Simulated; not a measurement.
# Two self-consistent states of NiPdO2

Aim: solve NiPdO2 (a borrowed structure type, volume estimated) from each of its saved states, at one geometry and mesh, and see which is lowest and how they differ.

Program: an electronic-structure code. Level of theory: DFT, PBE, with U_eff = 2.62 eV on Ni d, plane waves, PAW. These are calculated values, not measurements.

### Step 1. The cell

The structure is hexagonal, space group P6_3/mmc (No. 194). Conventional cell: a = 2.688 Å, b = 2.688 Å, c = 11.343 Å, α = 90.00°, β = 90.00°, γ = 120.00°. Pd (site symmetry -6m2) has 2 O at 1.95 Å as nearest neighbours. O (site symmetry 3m) is surrounded by 3 Ni at 1.79 Å and 1 Pd at 1.95 Å. Around Ni (site symmetry -3m) lie 6 O at 1.79 Å.

Structure file:

```
Pd O Ni
1.0
     1.34419    2.32821    0.00000
     4.03257   -2.32821    0.00000
     0.00000    0.00000   11.34301
Pd O Ni
4 8 4
Cartesian
  1.3441 -0.7760 2.8358
  4.0324 -0.7760 2.8358
  1.3441 0.7760 8.5073
  4.0324 0.7760 8.5073
  1.3441 -0.7760 0.8859
  4.0324 -0.7760 0.8859
  1.3441 0.7760 6.5574
  4.0324 0.7760 6.5574
  1.3441 -0.7760 4.7856
  4.0324 -0.7760 4.7856
  2.6884 -1.5520 10.4571
  1.3442 0.7762 10.4571
  0.0000 0.0000 0.0000
  2.6884 0.0000 0.0000
  0.0000 0.0000 5.6715
  2.6884 0.0000 5.6715
```

The states: A, Ni13 up, Ni14 up, Ni15 down, Ni16 down (collinear spin); B, Ni13 up, Ni14 up, Ni15 up, Ni16 up (collinear spin). Each run reads its own saved solution as saved_state.

### Step 2. Run from state A

input.yaml reads:

```yaml
crystal:
  lattice:
    - [1.34419082, 2.32820825, 0.0]
    - [4.03257445, -2.32820825, 0.0]
    - [0.0, 0.0, 11.34300744]
  atoms:
    - { symbol: Pd, position: [0.0, 0.3333, 0.25] }
    - { symbol: Pd, position: [0.5, 0.8333, 0.25] }
    - { symbol: Pd, position: [0.49995, 0.16665, 0.75] }
    - { symbol: Pd, position: [0.99995, 0.66665, 0.75] }
    - { symbol: O, position: [0.0, 0.3333, 0.0781] }
    - { symbol: O, position: [0.5, 0.8333, 0.0781] }
    - { symbol: O, position: [0.49995, 0.16665, 0.5781] }
    - { symbol: O, position: [0.99995, 0.66665, 0.5781] }
    - { symbol: O, position: [0.0, 0.3333, 0.4219] }
    - { symbol: O, position: [0.5, 0.8333, 0.4219] }
    - { symbol: O, position: [5.0e-05, 0.66665, 0.9219] }
    - { symbol: O, position: [0.50005, 0.16665, 0.9219] }
    - { symbol: Ni, position: [0.0, 0.0, 0.0] }
    - { symbol: Ni, position: [0.5, 0.5, 0.0] }
    - { symbol: Ni, position: [0.0, 0.0, 0.5] }
    - { symbol: Ni, position: [0.5, 0.5, 0.5] }
kpoints:
  mp_grid: { grid: [7, 4, 2], shift: [0, 0, 0] }
magnetization:
  spin_polarized: true
scf:
  occupations: { method: gaussian, width: 0.0797 }
  lower_state_search: "off"
  max_iter: 200
hamiltonian:
  pseudopotentials: { kind: paw }
  xc: pbe
  hubbard:
    projectors: all-electron-ortho-atomic
    sites: [{ species: Ni, l: d, u_eff: 2.62 }]
basis:
  ecutwfc: 420
  fft_grid_basis: typed
output:
  forces: true
  stress: true
  eigenvalues: true
  bader: true
  populations: true
  elf: true
  write_potential: true
  volumetric_format: npy
  dos:
    e_range: [-12, 8]
    de: 0.05
    projected: { site_lists: { Ni: [Ni], O: [O], Pd: [Pd] } }
checkpoint:
  read: saved_state
```

The log of the run:

```text
Warning: checkpoint.read: basis.xc_grid differs: saved 1, current 2 (points along each axis for each point of the dense box; where the key is left out runs that use forces, runs that use the stress, dielectric runs by a finite field, finite-displacement phonons, runs of phonons.displacement_patterns under a GGA or a meta-GGA, phonons by method: dfpt, dielectric runs by the response, runs on support functions, runs on PAW files under a meta-GGA or a hybrid on one, runs at kind: all_electron or under a hybrid on a GGA, runs under a text's formulas of a gradient, and runs on PAW files that evaluate rPW86 or Becke's exchange or LYP's correlation can take a finer level, which can go by the root key accuracy; a number is taken as typed: the saved number, typed, holds this deck to the state's level, where the deck is accepted there); the SCF iterates at this deck's level from the saved density; a trajectory continued from that state goes on on another energy surface; basis.xc_grid: 1, typed and accepted, keeps it on the saved one
Warning: RAYON_NUM_THREADS=2 ignored (pool sized by the plan → 2); use --threads N
Pd: projections on atomic orbitals take those of the free atom [Ar 3d10] 4s2 4p6 4d10, of charge +0.00 (hamiltonian.pseudopotentials.projection_atoms); the dataset's partial waves leave at most 1.0e-5 of an orbital's norm unspanned inside its sphere
O: projections on atomic orbitals take those of the free atom [He] 2s2 2p4, of charge +0.00 (hamiltonian.pseudopotentials.projection_atoms); the dataset's partial waves leave at most 1.9e-8 of an orbital's norm unspanned inside its sphere
Ni: projections on atomic orbitals take those of the free atom [Ne] 3s2 3p6 3d8 4s2, of charge +0.00 (hamiltonian.pseudopotentials.projection_atoms); the dataset's partial waves leave at most 1.6e-6 of an orbital's norm unspanned inside its sphere
band count auto-derived: 120 (N_el = 192.0; filled up to band 96; 116 by the electrons, moments and atoms)
Engine: dft, x86_64-unknown-linux-gnu
Pseudopotentials: kind: paw
Pseudopotential: Pd, paw, valence charge 18, recommended cutoff 420 eV (normal), Pd.paw
Pseudopotential: O, paw, valence charge 6, recommended cutoff 420 eV (normal), O.paw
Pseudopotential: Ni, paw, valence charge 18, recommended cutoff 420 eV (normal), Ni.paw
Functional definition: PBE
  parameter kappa = 0.804
  parameter beta = 0.06672455060314922
  exchange = pbe_x(kappa = kappa, mu = beta*pi^2/3)
  correlation = pbe_c(beta = beta)
Crystal: 16 atoms, lattice volume = 141.994 Å³
Basis set: ecut = 420 eV, 2779 PW (Γ), exchange–correlation on 36×64×160 points (8 copies of the dense FFT grid, shifted against one another)
Bands: 120, of which v1, the nominal top of the filled ones, is band 96 counted from 1 (95 counted from 0)
Symmetry: 2 space group operations
Space group: P1 (ITA 1), of the structure as read, at distance tolerance 5.2e-5 Å
k-points: 30 of 56 (time reversal used)
Non-local potential: Pd, projectors of the file, l = 0: 2, l = 1: 2, l = 2: 2, l = 3: 1
Non-local potential: O, projectors of the file, l = 0: 2, l = 1: 2, l = 2: 1
Non-local potential: Ni, projectors of the file, l = 0: 3, l = 1: 2, l = 2: 3, l = 3: 1
PAW form: soft (Blöchl's): semilocal exchange-correlation on the pseudo side does not see the compensation charge
PAW one-centre angular grid: Pd, 590 points (default); XC on 64 Gauss nodes
PAW one-centre angular grid: O, 110 points (default); XC on 64 Gauss nodes
PAW one-centre angular grid: Ni, 590 points (default); XC on 64 Gauss nodes
Initial density: read from a saved state, or passed on in memory by an earlier SCF of this step, an earlier step, the calling program or the single point that the run made first
Initial wavefunctions: pseudopotential atomic-orbital guess
Functional: x = pbe(κ = 0.804, μ = 0.2195149727645171), c = pbe(β = 0.06672455060314922)
iter 1 solved again at ethr=9.76e-5 eV; its pass at ethr=3.10e-3 eV (dr2=1.87e-1 eV) is discarded
SCF iter   1: F=—  HF=-55767.194528 eV  |F-HF|=—  |Δ(HF+E_count)|=         —  Δρ=2.44e-2 (↑2.44e-2 ↓2.41e-2)  dr2=1.87e-1  dr2_m=1.50e-1  M=0.002 μB ∫|m|=3.571 μB  β_m=0.30  ethr=9.76e-5  ⟨swp⟩=2.2  Hψ=35059  notcnv=0
preconditioner: auto → Resta (q_TF=auto, 2.869 Å⁻¹)  ε∞=7.6  [insulator: Δε(μ)=0.082 eV  Ē_g=13.773 eV  σ=0.080 eV  W_gap=0.53  n_scr=60 (ndim 8)  ℏωp=35.3 eV  f_vac=0.008  D(μ)=3.51/eV (n_scr^D=16)  ε∞_Penn≈7.6]
spin=Collinear: Resta preconditioning applied to the charge; magnetization (m = ρ↑ − ρ↓) channel mixes plain (no charge-response kernel on spin).
SCF iter   2: F=—  HF=-55768.142789 eV  |F-HF|=—  |Δ(HF+E_count)|=   9.48e-1  Δρ=1.72e-2 (↑1.72e-2 ↓1.70e-2)  dr2=9.07e-2  dr2_m=7.42e-2  M=-0.004 μB ∫|m|=3.568 μB  β_m=0.64  ethr=9.74e-5  ⟨swp⟩=2.0  Hψ=8440  notcnv=0
SCF iter   3: F=—  HF=-55769.357695 eV  |F-HF|=—  |Δ(HF+E_count)|=    1.21e0  Δρ=6.20e-3 (↑3.91e-3 ↓6.20e-3)  dr2=1.66e-1  dr2_m=3.17e-3  M=0.050 μB ∫|m|=3.517 μB  β_m=0.48  ethr=4.72e-5  ⟨swp⟩=2.2  Hψ=14172  notcnv=0
SCF iter   4: F=—  HF=-55769.352483 eV  |F-HF|=—  |Δ(HF+E_count)|=   5.21e-3  Δρ=1.46e-3 (↑1.26e-3 ↓1.46e-3)  dr2=1.06e-2  dr2_m=5.15e-4  M=-0.017 μB ∫|m|=3.551 μB  β_m=0.48  ethr=4.72e-5  ⟨swp⟩=2.0  Hψ=9980  notcnv=0  defer=14
SCF iter   5: F=—  HF=-55769.354864 eV  |F-HF|=—  |Δ(HF+E_count)|=   2.38e-3  Δρ=1.02e-3 (↑1.02e-3 ↓7.25e-4)  dr2=4.14e-3  dr2_m=2.18e-4  M=0.007 μB ∫|m|=3.550 μB  β_m=0.43  ethr=5.50e-6  ⟨swp⟩=1.4  Hψ=7645  notcnv=0  defer=14
SCF iter   6: F=—  HF=-55769.354926 eV  |F-HF|=—  |Δ(HF+E_count)|=   6.23e-5  Δρ=4.26e-4 (↑4.26e-4 ↓3.85e-4)  dr2=2.59e-4  dr2_m=1.12e-4  M=-0.001 μB ∫|m|=3.540 μB  β_m=0.62  ethr=2.16e-6  ⟨swp⟩=2.0  Hψ=7225  notcnv=0  defer=14
SCF iter   7: F=—  HF=-55769.355138 eV  |F-HF|=—  |Δ(HF+E_count)|=   2.12e-4  Δρ=2.15e-4 (↑2.10e-4 ↓2.15e-4)  dr2=1.17e-4  dr2_m=2.15e-5  M=0.000 μB ∫|m|=3.540 μB  β_m=0.57  ethr=1.35e-7  ⟨swp⟩=2.0  Hψ=9836  notcnv=0  defer=14
SCF iter   8: F=—  HF=-55769.355147 eV  |F-HF|=—  |Δ(HF+E_count)|=   8.74e-6  Δρ=8.45e-5 (↑8.39e-5 ↓8.45e-5)  dr2=1.20e-5  dr2_m=4.16e-6  M=0.000 μB ∫|m|=3.539 μB  β_m=0.79  ethr=6.11e-8  ⟨swp⟩=2.0  Hψ=9637  notcnv=0  defer=14
SCF iter   9: F=—  HF=-55769.355158 eV  |F-HF|=—  |Δ(HF+E_count)|=   1.09e-5  Δρ=2.94e-5 (↑2.94e-5 ↓1.83e-5)  dr2=1.86e-6  dr2_m=3.84e-7  M=-0.000 μB ∫|m|=3.537 μB  β_m=0.88  ethr=6.27e-9  ⟨swp⟩=2.3  Hψ=10553  notcnv=0  defer=14
SCF iter  10: F=—  HF=-55769.355159 eV  |F-HF|=—  |Δ(HF+E_count)|=   6.98e-7  Δρ=2.53e-5 (↑2.21e-5 ↓2.53e-5)  dr2=8.72e-6  dr2_m=8.73e-8  M=0.000 μB ∫|m|=3.537 μB  β_m=0.65  ethr=9.69e-10  ⟨swp⟩=2.0  Hψ=9649  notcnv=0  defer=14  recentre
SCF iter  11: F=—  HF=-55769.355158 eV  |F-HF|=—  |Δ(HF+E_count)|=   4.08e-7  Δρ=1.21e-5 (↑9.11e-6 ↓1.21e-5)  dr2=7.23e-7  dr2_m=4.32e-8  M=0.000 μB ∫|m|=3.537 μB  β_m=0.83  ethr=9.69e-10  ⟨swp⟩=1.9  Hψ=7922  notcnv=0  defer=14
SCF iter  12: F=—  HF=-55769.355158 eV  |F-HF|=—  |Δ(HF+E_count)|=   1.51e-8  Δρ=5.09e-6 (↑2.95e-6 ↓5.09e-6)  dr2=1.41e-7  dr2_m=3.29e-9  M=-0.000 μB ∫|m|=3.537 μB  β_m=0.75  ethr=3.77e-10  ⟨swp⟩=1.7  Hψ=6633  notcnv=0  defer=14
iter 13 met the thresholds in force, and the SCF goes on: an eigenvalue changes by 0.79 meV, over its tolerance of 0.50 meV (output.eigenvalues, Limitations)
SCF iter  13: F=-55769.355158 eV  HF=-55769.355158 eV  |F-HF|=1.68e-8  |Δ(HF+E_count)|=   1.75e-9  Δρ=1.94e-6 (↑1.42e-6 ↓1.94e-6)  dr2=1.81e-8  dr2_m=3.45e-10  M=-0.000 μB ∫|m|=3.537 μB  β_m=0.79  ethr=5.21e-11  ⟨swp⟩=10.4  Hψ=43720  notcnv=0
SCF iter  14: F=-55769.355158 eV  HF=-55769.355158 eV  |F-HF|=1.50e-9  |Δ(HF+E_count)|=  5.09e-10  Δρ=7.07e-7 (↑5.27e-7 ↓7.07e-7)  dr2=1.80e-9  dr2_m=4.00e-11  M=-0.000 μB ∫|m|=3.537 μB  ethr=9.45e-12  ⟨swp⟩=5.2  Hψ=34412  notcnv=0
SCF 1 converged in 14 iterations: F = -55769.355158 eV  dr2 = 1.80e-9
SCF converged after 14 iterations
an eigenvalue changed by more than its tolerance at an iteration that met the thresholds in force, so the SCF went on 1 time: the last check found none over its tolerance
Magnetization: -0.0000 μB (96.0000 up, 96.0000 down)
Absolute magnetization: 3.5471 μB (∫|ρ↑−ρ↓|, with the PAW one-centre terms)
Spin contamination: 1.8430 ħ² per cell (⟨S²⟩ above its minimum at these occupations)
Per-site moments (μB) at R_I (Å): [(-5.385139454963796e-7, 0.8043184788111), (-5.38513945524915e-7, 0.8043184788111), (-5.018502283577438e-7, 0.8043184788111001), (-5.018502284400341e-7, 0.8043184788111001), (0.011403826418767212, 0.7371470553192149), (0.011403826418767145, 0.737147055319215), (-0.011403268372038746, 0.7371469524300006), (-0.01140326837203866, 0.7371469524300007), (-0.011403973865166346, 0.7371470553192149), (-0.011403973865166348, 0.737147055319215), (0.01140327121028001, 0.7371471100832853), (0.011403271210279986, 0.7371471100832853), (0.7420335680391397, 0.7371470553192149), (0.7420335680391398, 0.737147055319215), (-0.7420330641321993, 0.7371469524300006), (-0.7420330641321996, 0.7371469524300007)]
Free energy (F): -55769.355158 eV
Harris-Foulkes:  -55769.355158 eV  (|F-HF|=1.50e-9)
Internal energy: -55769.342691 eV  (E = F + TS)
E sigma→0 (E₀):  -55769.348924 eV
Entropy (-TS):   -0.012467 eV (-0.779 meV/atom)
Fermi energy:    18.451367 eV
--- Per-component energies (eV) ---
  E_band       = -1635.260356
  E_kinetic    = 4630.087303
  E_local      = -25468.673911  (includes V_loc(G=0)·N_el)
  E_nonlocal   = 3798.903740
  E_hartree    = 10578.290411
  E_xc         = -1618.729811
  E_vxc        = -2058.046427  (∫ρ·V_xc dr)
  E_hubbard    = 4.799050  (on-site DFT+U / exact-exchange correction)
  E_vhub       = -33.723930  (the Hubbard potential's part of the band-sum identity)
  E_paw        = -22765.781975  (= ΣΔE_a)
  E_vpaw       = -3660.407465  (= ΣTr[D̂ρ^β])
  E_aug_tail   = 0.023985  (compensation charges beyond the density's cutoff)
  E_ewald      = -24928.261482
  E_smearing   = -0.012467  (= −TS)
  E_closure    = 0.000000  (closes the sum)
  Σ components = -55769.355158   (vs F -55769.355158, Δ=0.00e0)
--- Forces (eV/Å), atoms counted from 1 ---
  atom   1  Pd     0.01178830    -0.00679388    -0.00000006
  atom   2  Pd     0.01178830    -0.00679388    -0.00000006
  atom   3  Pd    -0.01169493     0.00753848     0.00000111
  atom   4  Pd    -0.01169493     0.00753848     0.00000111
  atom   5  O      0.06603928    -0.03870402     3.43322525
  atom   6  O      0.06603928    -0.03870402     3.43322525
  atom   7  O     -0.06067065     0.03752059     3.43319701
  atom   8  O     -0.06067065     0.03752059     3.43319701
  atom   9  O      0.06654509    -0.03782839    -3.43321498
  atom  10  O      0.06654509    -0.03782839    -3.43321498
  atom  11  O     -0.06327464     0.03300962    -3.43320577
  atom  12  O     -0.06327464     0.03300962    -3.43320577
  atom  13  Ni    -0.00288847     0.00518846    -0.00001872
  atom  14  Ni    -0.00288847     0.00518846    -0.00001872
  atom  15  Ni    -0.00584399     0.00006914     0.00001348
  atom  16  Ni    -0.00584399     0.00006914     0.00001348
  max |Σ_I F_I| component: 5.37e-6 eV/Å
--- Stress (GPa, compression-positive) ---
       72.270134      -1.360617       0.003202
       -1.360617      70.700426       0.005547
        0.003202       0.005547      64.839835
  P = ⅓ Tr σ = 69.2701 GPa (692.701 kbar)
--- Band table (eV; the first three rows and the last of 60) ---
  k-point 0 ↑: bands = ["-86.8950", "-86.8860", "-85.8624", "-85.8528", "-66.5769", "-66.5768", "-66.5278", "-66.5278", "-47.4264", "-47.3650", "-47.3436", "-47.3360", "-47.1501", "-47.1362", "-46.4210", "-46.3714", "-46.3488", "-46.3262", "-46.1504", "-46.1367", "-32.6698", "-32.6697", "-32.6173", "-32.6172", "-32.3057", "-32.3056", "-32.0618", "-32.0618", "-31.9642", "-31.9642", "-31.9062", "-31.9062", "-4.4789", "-4.2998", "-2.2919", "-2.2401", "-2.0237", "-2.0128", "-2.0036", "-1.6847", "7.9920", "8.1595", "8.2597", "9.1502", "9.7477", "9.9053", "9.9269", "10.0508", "10.5684", "10.6693", "10.7584", "10.7821", "11.3971", "11.6240", "11.8579", "12.0919", "12.1765", "12.2439", "12.7167", "12.7740", "12.8299", "12.9343", "13.1151", "13.8165", "13.8290", "13.8529", "14.0432", "14.3779", "14.3931", "14.4421", "14.4669", "14.5728", "14.5733", "14.8199", "15.0060", "15.0155", "15.0412", "15.1650", "15.1787", "15.1804", "15.1942", "15.2710", "15.3262", "15.6356", "15.8269", "16.0353", "16.0953", "16.4404", "16.4725", "16.6345", "17.3664", "17.3967", "17.6605", "18.0620", "18.0621", "19.1836", "19.2597", "19.3574", "19.3722", "19.4629", "20.5344", "20.5629", "20.6441", "20.6887", "21.6425", "21.7326", "21.7699", "22.6869", "23.9655", "24.8955", "27.6067", "28.0364", "28.3267", "28.4546", "29.0159", "29.3177", "30.5867", "31.9033", "32.2594", "32.4354"]
  k-point 1 ↑: bands = ["-86.8950", "-86.8860", "-85.8624", "-85.8528", "-66.5769", "-66.5769", "-66.5278", "-66.5278", "-47.4264", "-47.3650", "-47.3436", "-47.3360", "-47.1501", "-47.1362", "-46.4210", "-46.3714", "-46.3488", "-46.3262", "-46.1504", "-46.1366", "-32.6697", "-32.6697", "-32.6173", "-32.6172", "-32.3056", "-32.3056", "-32.0618", "-32.0618", "-31.9642", "-31.9642", "-31.9062", "-31.9062", "-4.4164", "-4.3719", "-2.3011", "-2.2241", "-2.0428", "-1.9804", "-1.8667", "-1.8355", "8.1482", "8.2449", "8.4417", "8.5234", "9.9060", "9.9276", "9.9644", "9.9800", "10.6528", "10.6714", "10.7563", "10.7801", "10.9371", "11.6087", "12.1880", "12.1927", "12.4810", "12.5633", "12.8250", "12.8566", "12.9070", "12.9208", "12.9312", "12.9536", "13.8283", "13.8521", "14.0107", "14.4672", "14.5040", "14.5206", "14.5226", "14.6464", "14.6667", "14.6945", "14.6995", "14.8057", "15.0418", "15.1692", "15.1760", "15.1832", "15.1883", "15.1896", "15.6382", "15.6645", "15.8378", "16.0088", "16.2559", "16.4040", "16.8722", "16.8994", "16.9933", "17.0251", "17.6833", "18.0621", "18.0621", "18.8725", "19.2349", "19.4130", "19.4279", "19.8980", "20.5093", "20.5100", "20.6278", "20.6734", "21.7239", "21.7473", "22.0040", "22.0079", "24.6486", "24.6655", "27.7975", "27.8233", "28.2397", "28.2405", "29.0442", "29.0898", "31.4612", "31.5233", "32.2251", "32.2680"]
  k-point 2 ↑: bands = ["-86.8936", "-86.8872", "-85.8610", "-85.8542", "-66.5698", "-66.5697", "-66.5350", "-66.5350", "-47.4133", "-47.3619", "-47.3493", "-47.3467", "-47.1481", "-47.1383", "-46.4072", "-46.3681", "-46.3521", "-46.3401", "-46.1485", "-46.1387", "-32.6622", "-32.6620", "-32.6250", "-32.6249", "-32.2481", "-32.2480", "-32.0476", "-32.0476", "-31.9786", "-31.9786", "-31.9657", "-31.9656", "-4.2390", "-4.0577", "-2.8257", "-2.6144", "-2.0335", "-2.0066", "-1.7475", "-1.6793", "8.2343", "8.5218", "8.7122", "9.3950", "9.5293", "9.5351", "10.0368", "10.0765", "10.1883", "10.5767", "10.6454", "10.9227", "11.0877", "11.6168", "12.2689", "12.4050", "12.4377", "12.5818", "12.8816", "12.8861", "13.0213", "13.0287", "13.1188", "13.1785", "13.2931", "13.4659", "13.7598", "14.2172", "14.2778", "14.5796", "14.5890", "14.7953", "14.9126", "14.9248", "14.9784", "15.0952", "15.1368", "15.2746", "15.4015", "15.4482", "15.4882", "15.5398", "15.5543", "15.6538", "16.0173", "16.0343", "16.0621", "16.0872", "16.3714", "16.8213", "17.1926", "17.3365", "17.5455", "17.5512", "17.5949", "17.7557", "18.1937", "18.8416", "19.1267", "19.2377", "19.6649", "20.2289", "20.4849", "20.5469", "21.8414", "21.9074", "22.6871", "22.7410", "24.9183", "25.7354", "28.1036", "28.9019", "28.9852", "29.0559", "29.5546", "30.0190", "31.4169", "31.9664", "32.3101", "32.3320"]
  k-point 29 ↓: bands = ["-86.8868", "-86.8853", "-85.8538", "-85.8523", "-66.5328", "-66.5328", "-66.5251", "-66.5250", "-47.4253", "-47.4201", "-47.3723", "-47.3598", "-47.1378", "-47.1356", "-46.4325", "-46.4280", "-46.3662", "-46.3522", "-46.1382", "-46.1360", "-32.6227", "-32.6226", "-32.6144", "-32.6143", "-32.3215", "-32.3215", "-32.3002", "-32.3002", "-32.0742", "-32.0741", "-32.0173", "-32.0173", "-2.6703", "-2.6044", "-2.2211", "-2.1853", "-1.9800", "-1.9422", "-1.9143", "-1.8119", "8.5195", "8.5896", "8.6101", "8.6851", "9.7033", "9.7781", "9.8464", "9.9295", "10.4582", "10.6106", "10.6304", "10.6663", "10.8896", "11.1395", "11.4498", "11.5829", "11.9540", "11.9979", "12.3063", "12.4820", "12.5361", "12.6827", "12.8248", "12.9010", "13.4162", "13.4400", "13.6739", "13.6832", "14.2139", "14.2547", "14.5066", "14.5571", "14.7309", "14.7505", "14.8325", "15.0393", "15.0568", "15.1743", "15.2452", "15.3420", "15.7640", "15.8137", "15.9164", "15.9295", "16.0026", "16.1104", "16.3168", "16.4325", "16.8330", "16.8551", "16.8865", "16.8951", "17.8257", "17.8701", "18.4967", "18.5997", "18.7793", "19.0072", "19.0440", "19.5969", "19.6907", "20.3051", "20.3382", "20.4097", "22.4641", "22.5307", "23.4233", "23.4319", "28.1299", "28.1462", "28.7720", "28.8002", "29.6786", "29.7154", "30.0991", "30.1171", "32.0233", "32.0310", "32.3805", "32.3883"]
Occupation matrices written to <dir>
--- Löwdin populations: 16 sites ---
  site symbol       q [e]    m [muB]
     0     Pd     17.0676    -0.0000
     1     Pd     17.0676    -0.0000
     2     Pd     17.0676    -0.0000
     3     Pd     17.0676    -0.0000
     4      O      6.7947     0.0464
     5      O      6.7947     0.0464
     6      O      6.7947    -0.0464
     7      O      6.7947    -0.0464
     8      O      6.7947    -0.0464
     9      O      6.7947    -0.0464
    10      O      6.7947     0.0464
    11      O      6.7947     0.0464
    12     Ni     16.8695     0.7061
    13     Ni     16.8695     0.7061
    14     Ni     16.8695    -0.7061
    15     Ni     16.8695    -0.7061
  spilling = 0.009865 (of n_electrons = 192.000000)
--- Bader charges: 16 sites ---
  site symbol  charge [e]  shift [e]    m [muB]
     0     Pd      0.4208     0.0032     0.0000
     1     Pd      0.4208     0.0032     0.0000
     2     Pd      0.4208     0.0032     0.0000
     3     Pd      0.4208     0.0032     0.0000
     4      O     -0.8961     0.0128     0.0167
     5      O     -0.8961     0.0128     0.0167
     6      O     -0.8961     0.0128    -0.0167
     7      O     -0.8961     0.0128    -0.0167
     8      O     -0.8961     0.0128    -0.0167
     9      O     -0.8961     0.0128    -0.0167
    10      O     -0.8961     0.0128     0.0167
    11      O     -0.8961     0.0128     0.0167
    12     Ni      1.3715     0.0223     0.7667
    13     Ni      1.3715     0.0223     0.7667
    14     Ni      1.3715     0.0223    -0.7667
    15     Ni      1.3715     0.0223    -0.7667
  estimated error of the sums over rays = 3.7e-4 e
```

Wall time 2.3 min (2 threads of an x86-64 CPU, shared host); peak memory 1.1 GiB.

[end of part 1 of 2]
